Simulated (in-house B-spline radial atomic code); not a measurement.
# Ts⁴⁶⁺: ionisation energy by several methods

Wanted: one ionisation energy, Ts⁴⁶⁺ to configuration [Xe] 4f14 5d2, up the ladder of functionals.

Program: in-house B-spline radial atomic code version 1. Level of theory: scalar-relativistic (X2C), several functionals, spin-polarised; spherical all-electron atom at the radial basis limit. These are calculated values, not measurements, unless marked.

## Step 1: What is computed

```
element       : tennessine (Z = 117)
charge        : +46
electrons     : 71
configuration : [Xe] 4f14 5d3
nucleus       : Fermi, rms radius 6.129 fm
```

The outer shells:

[Xe] 4f14 5d3
```
[Xe] core
4f [↑↓][↑↓][↑↓][↑↓][↑↓][↑↓][↑↓]
5d [↑ ][↑ ][↑ ][  ][  ]
```

Where spins are not typed, each open shell is filled with up spins first.

The configuration is taken from the isoelectronic series, and need not be the lowest at this charge.

## Step 2: LDA (VWN5)

Settings of the run:

```ini
Z = 117
electrons = 71.0
configuration = [Xe] 4f14 5d3
hamiltonian = x2c
method = lda,vwn
spin_polarised = True
nucleus = fermi
rms_radius = 6.128898200322215
mass_number = 294
atomic_mass = 294.21084
speed_of_light = 137.035999084
```

From the run's result record (rounded, not every field):

```text
{
  "status": "converged",
  "scf [iteration, energy, orbital gradient]": [
    [1, -51556.7244739, 11.2],
    [2, -51834.6482161, 3.76],
    [3, -51872.0706892, 1.3],
    [4, -51876.2736924, 0.433],
    [5, -51876.6771268, 0.144],
    [6, -51876.7480021, 0.00416],
    [7, -51876.7480236, 2.71e-05],
    [8, -51876.7480236, 1.6e-06],
    [9, -51876.7480236, 2.01e-08]
  ],
  "energy [hartree]": {"total": -51876.7480236, "kinetic": 78661.0303883, "nuclear": -143332.424233, "coulomb": 13477.9988738, "xc": -683.353052715},
  "orbitals [hartree, bohr; first row names the columns]": [
    ["name", "occ", "eps", "<r>", "<r^2>", "<1/r>", "r_max"],
    ["1s up", 1.0, -7983.1951, 0.0079018, 9.7208e-05, 270.36, 0.0034725],
    ["1s down", 1.0, -7983.1934, 0.0079017, 9.7208e-05, 270.36, 0.0034725],
    ["2s up", 1.0, -1711.6405, 0.036441, 0.001654, 68.899, 0.031007],
    ["2s down", 1.0, -1711.5819, 0.036441, 0.001654, 68.901, 0.031007],
    ["2p up", 3.0, -1284.9639, 0.037836, 0.0017868, 35.258, 0.02857],
    ["2p down", 3.0, -1284.907, 0.037835, 0.0017868, 35.259, 0.028569],
    ["3s up", 1.0, -509.58187, 0.098208, 0.011232, 22.565, 0.091696],
    ["3s down", 1.0, -509.54552, 0.098208, 0.011232, 22.565, 0.091698],
    ["3p up", 3.0, -396.08871, 0.10817, 0.013731, 13.894, 0.10041],
    ["3p down", 3.0, -396.05264, 0.10817, 0.013731, 13.894, 0.10042],
    ["3d up", 5.0, -324.14216, 0.1021, 0.012178, 11.733, 0.084419],
    ["3d down", 5.0, -324.09188, 0.10211, 0.012178, 11.732, 0.084427],
    ["4s up", 1.0, -191.19974, 0.20974, 0.049939, 9.243, 0.20321],
    ["4s down", 1.0, -191.14081, 0.20974, 0.049936, 9.2422, 0.20323],
    ["4p up", 3.0, -153.86941, 0.23602, 0.063477, 6.3503, 0.22842],
    ["4p down", 3.0, -153.81149, 0.23598, 0.063448, 6.3507, 0.22843],
    ["4d up", 5.0, -126.81059, 0.24544, 0.069228, 5.456, 0.23317],
    ["4d down", 5.0, -126.74297, 0.24534, 0.069166, 5.4574, 0.23318],
    ["5s up", 1.0, -91.893833, 0.39541, 0.17488, 4.3886, 0.39414],
    ["5s down", 1.0, -91.686945, 0.39492, 0.17449, 4.399, 0.39372],
    ["5p up", 3.0, -77.862289, 0.44375, 0.22071, 3.2981, 0.44481],
    ["5p down", 3.0, -77.615374, 0.44338, 0.2204, 3.3028, 0.44434],
    ["4f up", 7.0, -104.67388, 0.23007, 0.060557, 5.0527, 0.19391],
    ["4f down", 7.0, -104.60992, 0.22994, 0.060477, 5.0546, 0.1939],
    ["5d up", 3.0, -66.684745, 0.47668, 0.25617, 2.8885, 0.47779]
  ],
  "sum_r [bohr^k]": {"-1": 1355.06, "1": 14.57343, "2": 4.701917},
  "radius_at_0.001 [bohr]": 1.116,
  "radius_enclosing [bohr]": {"0.5": 0.1747, "0.9": 0.4246, "0.99": 0.6575},
  "slater [hartree]": {
    "F0(5p up,5p up)": 2.0173,
    "F2(5p up,5p up)": 1.0701,
    "F0(5p up,5p down)": 2.0181,
    "F2(5p up,5p down)": 1.0702,
    "F0(5p up,5d up)": 1.9418,
    "F2(5p up,5d up)": 1.013,
    "G1(5p up,5d up)": 1.2767,
    "G3(5p up,5d up)": 0.8146,
    "F0(5p down,5p down)": 2.019,
    "F2(5p down,5p down)": 1.0703,
    "F0(5p down,5d up)": 1.9425,
    "F2(5p down,5d up)": 1.0129,
    "F0(5d up,5d up)": 1.8779,
    "F2(5d up,5d up)": 0.98112,
    "F4(5d up,5d up)": 0.68151
  },
  "ionisation_energy [hartree]": 67.5559309
}
```

Run time: 0.18 s. Hardware: 1 thread, shared host.

The run also solves the next ion with the same method; the record keeps the difference, ionisation_energy. radius_at_0.001 is where the density falls to 0.001 electrons per bohr³.

Radial density 4πr²n(r) and radial functions P(r) = rR(r):

```tsv
r (bohr)	4πr²n	5p down	5d up
0.000993	153.7	0.0336	0.0002
0.00147	188.2	0.0542	0.0005
0.00217	216.5	0.0874	0.0012
0.00321	229.0	0.1408	0.0031
0.00474	216.8	0.2233	0.0079
0.00701	183.1	0.3433	0.0203
0.0104	156.8	0.4966	0.0509
0.0153	179.7	0.6349	0.1196
0.0226	238.9	0.6474	0.2618
0.0335	238.4	0.3499	0.5052
0.0495	190.3	-0.3058	0.7767
0.0731	235.0	-0.8466	0.7786
0.108	211.2	-0.3507	0.1018
0.160	167.4	0.9550	-0.9433
0.236	169.2	0.7249	-0.7848
0.349	71.48	-1.3014	0.9744
0.516	32.33	-1.6692	1.7158
0.763	2.763	-0.4672	0.6600
1.13	0.01252	-0.0249	0.0538
1.67	9.748e-07	-0.0001	0.0005
```

On the record's full grid the radial density has clear maxima near r = 0.0032, 0.028, 0.089, 0.19 bohr.

X-ray form factor of the spherical density:

```tsv
sinθ/λ (1/Å)	f (electrons)
0	71.000
0.1	70.655
0.2	69.638
0.3	68.003
0.4	65.832
0.6	60.307
0.8	53.976
1	47.653
1.4	36.887
1.8	29.146
2.5	20.418
4	12.701
6	8.141
```

## Step 3: BLYP, a GGA

Settings: those of step 2 with these lines changed.

```diff
@@ -4,3 +4,3 @@
 hamiltonian = x2c
-method = lda,vwn
+method = b88,lyp
 spin_polarised = True
```

Results of the run:

```text
{
  "status": "converged",
  "iterations": 9,
  "energy [hartree]": {"total": -51912.7176637, "kinetic": 78802.0700299, "nuclear": -143475.860985, "coulomb": 13480.8134023, "xc": -719.740110757},
  "orbitals [hartree, bohr; first row names the columns]": [
    ["name", "occ", "eps", "<r>"],
    ["1s up", 1.0, -7991.8529, 0.0078912],
    ["1s down", 1.0, -7991.8525, 0.0078912],
    ["2s up", 1.0, -1713.4882, 0.036404],
    ["2s down", 1.0, -1713.4293, 0.036404],
    ["2p up", 3.0, -1285.2696, 0.037826],
    ["2p down", 3.0, -1285.2123, 0.037825],
    ["3s up", 1.0, -510.05572, 0.098125],
    ["3s down", 1.0, -510.02535, 0.098125],
    ["3p up", 3.0, -396.15712, 0.10814],
    ["3p down", 3.0, -396.12731, 0.10813],
    ["3d up", 5.0, -324.13293, 0.10209],
    ["3d down", 5.0, -324.08446, 0.10209],
    ["4s up", 1.0, -191.34802, 0.20961],
    ["4s down", 1.0, -191.28862, 0.20962],
    ["4p up", 3.0, -153.90597, 0.23591],
    ["4p down", 3.0, -153.85357, 0.23589],
    ["4d up", 5.0, -126.80487, 0.24537],
    ["4d down", 5.0, -126.74216, 0.24528],
    ["5s up", 1.0, -91.897835, 0.39542],
    ["5s down", 1.0, -91.672081, 0.39479],
    ["5p up", 3.0, -77.855972, 0.44382],
    ["5p down", 3.0, -77.57703, 0.44339],
    ["4f up", 7.0, -104.64284, 0.23006],
    ["4f down", 7.0, -104.58229, 0.22994],
    ["5d up", 3.0, -66.670761, 0.47685]
  ],
  "sum_r [bohr^k]": {"-1": 1356.727, "1": 14.5718, "2": 4.701272},
  "ionisation_energy [hartree]": 67.5397306
}
```

Wall time 0.19 s (1 thread, shared host).

## Step 4: SCAN, a meta-GGA

Settings: those of step 3 with these lines changed.

```diff
@@ -4,3 +4,3 @@
 hamiltonian = x2c
-method = b88,lyp
+method = scan,scan
 spin_polarised = True
```

Results of the run:

```text
{
  "status": "converged",
  "iterations": 7,
  "energy [hartree]": {"total": -51907.3601655, "kinetic": 78759.7698581, "nuclear": -143433.460734, "coulomb": 13480.6799609, "xc": -714.349250934},
  "orbitals [hartree, bohr; first row names the columns]": [
    ["name", "occ", "eps", "<r>"],
    ["1s up", 1.0, -7997.3847, 0.007893],
    ["1s down", 1.0, -7997.3828, 0.007893],
    ["2s up", 1.0, -1716.3421, 0.036398],
    ["2s down", 1.0, -1716.2873, 0.036397],
    ["2p up", 3.0, -1287.291, 0.037827],
    ["2p down", 3.0, -1287.2329, 0.037826],
    ["3s up", 1.0, -511.62407, 0.098091],
    ["3s down", 1.0, -511.59695, 0.098091],
    ["3p up", 3.0, -397.27445, 0.10811],
    ["3p down", 3.0, -397.24317, 0.1081],
    ["3d up", 5.0, -324.83258, 0.10213],
    ["3d down", 5.0, -324.77789, 0.10213],
    ["4s up", 1.0, -192.20922, 0.20965],
    ["4s down", 1.0, -192.1225, 0.20967],
    ["4p up", 3.0, -154.58633, 0.23568],
    ["4p down", 3.0, -154.51098, 0.23558],
    ["4d up", 5.0, -127.20479, 0.24524],
    ["4d down", 5.0, -127.1116, 0.24506],
    ["5s up", 1.0, -92.090687, 0.39646],
    ["5s down", 1.0, -91.733742, 0.39601],
    ["5p up", 3.0, -78.057846, 0.44404],
    ["5p down", 3.0, -77.686243, 0.44366],
    ["4f up", 7.0, -104.83927, 0.23011],
    ["4f down", 7.0, -104.75233, 0.22992],
    ["5d up", 3.0, -66.720766, 0.47645]
  ],
  "sum_r [bohr^k]": {"-1": 1356.192, "1": 14.5714, "2": 4.700558},
  "ionisation_energy [hartree]": 67.5749738
}
```

It took 0.27 s on 1 thread, shared host.

Meta-GGA runs start from a PBE run whose iterations are not counted.

## Step 5: PBE, a GGA

Settings: those of step 4 with these lines changed.

```diff
@@ -4,3 +4,3 @@
 hamiltonian = x2c
-method = scan,scan
+method = pbe,pbe
 spin_polarised = True
```

Results of the run:

```text
{
  "status": "converged",
  "iterations": 9,
  "energy [hartree]": {"total": -51910.267219, "kinetic": 78795.7902065, "nuclear": -143469.379666, "coulomb": 13480.5922526, "xc": -717.270012001},
  "orbitals [hartree, bohr; first row names the columns]": [
    ["name", "occ", "eps", "<r>"],
    ["1s up", 1.0, -7991.2706, 0.0078915],
    ["1s down", 1.0, -7991.2704, 0.0078915],
    ["2s up", 1.0, -1713.3672, 0.036405],
    ["2s down", 1.0, -1713.3082, 0.036405],
    ["2p up", 3.0, -1285.1623, 0.037828],
    ["2p down", 3.0, -1285.1049, 0.037827],
    ["3s up", 1.0, -510.04577, 0.098127],
    ["3s down", 1.0, -510.01554, 0.098127],
    ["3p up", 3.0, -396.14639, 0.10814],
    ["3p down", 3.0, -396.11669, 0.10814],
    ["3d up", 5.0, -324.12617, 0.10209],
    ["3d down", 5.0, -324.07746, 0.1021],
    ["4s up", 1.0, -191.36914, 0.20962],
    ["4s down", 1.0, -191.31094, 0.20963],
    ["4p up", 3.0, -153.92826, 0.23591],
    ["4p down", 3.0, -153.8776, 0.23588],
    ["4d up", 5.0, -126.8247, 0.24536],
    ["4d down", 5.0, -126.76346, 0.24527],
    ["5s up", 1.0, -91.906909, 0.39545],
    ["5s down", 1.0, -91.676241, 0.39481],
    ["5p up", 3.0, -77.868645, 0.44377],
    ["5p down", 3.0, -77.584704, 0.4434],
    ["4f up", 7.0, -104.66174, 0.23007],
    ["4f down", 7.0, -104.60217, 0.22994],
    ["5d up", 3.0, -66.680756, 0.47673]
  ],
  "sum_r [bohr^k]": {"-1": 1356.66, "1": 14.57134, "2": 4.700598},
  "ionisation_energy [hartree]": 67.5473447
}
```

It took 0.18 s on 1 thread, shared host.

## Step 6: All methods side by side

| method | rung | total energy (hartree) | ΔSCF (eV) | −ε highest (eV) |
| --- | --- | --- | --- | --- |
| LDA (VWN5) | LDA | -51876.7480 | 1838.29 | 1814.58 (5d up) |
| BLYP | GGA | -51912.7177 | 1837.85 | 1814.20 (5d up) |
| PBE | GGA | -51910.2672 | 1838.06 | 1814.48 (5d up) |
| SCAN | meta-GGA | -51907.3602 | 1838.81 | 1815.56 (5d up) |

What this shows: For the ionisation energy the methods span 0.96 eV, from BLYP (1837.85 eV) to SCAN (1838.81 eV), which is 0.052 % of the mean. No tabulated value is at hand. Relativistic terms that a run leaves out are large in so heavy an atom.

Members of this set that are not shown: 3 used exact exchange with fractional occupations of an open shell, which is unsound here.

Cost against accuracy (CPU time on one thread of a shared host; * marks runs that also wrote radial tables):

| method | CPU time |
| --- | --- |
| LDA (VWN5)* | 0.18 s |
| PBE | 0.18 s |
| BLYP* | 0.19 s |
| SCAN | 0.27 s |
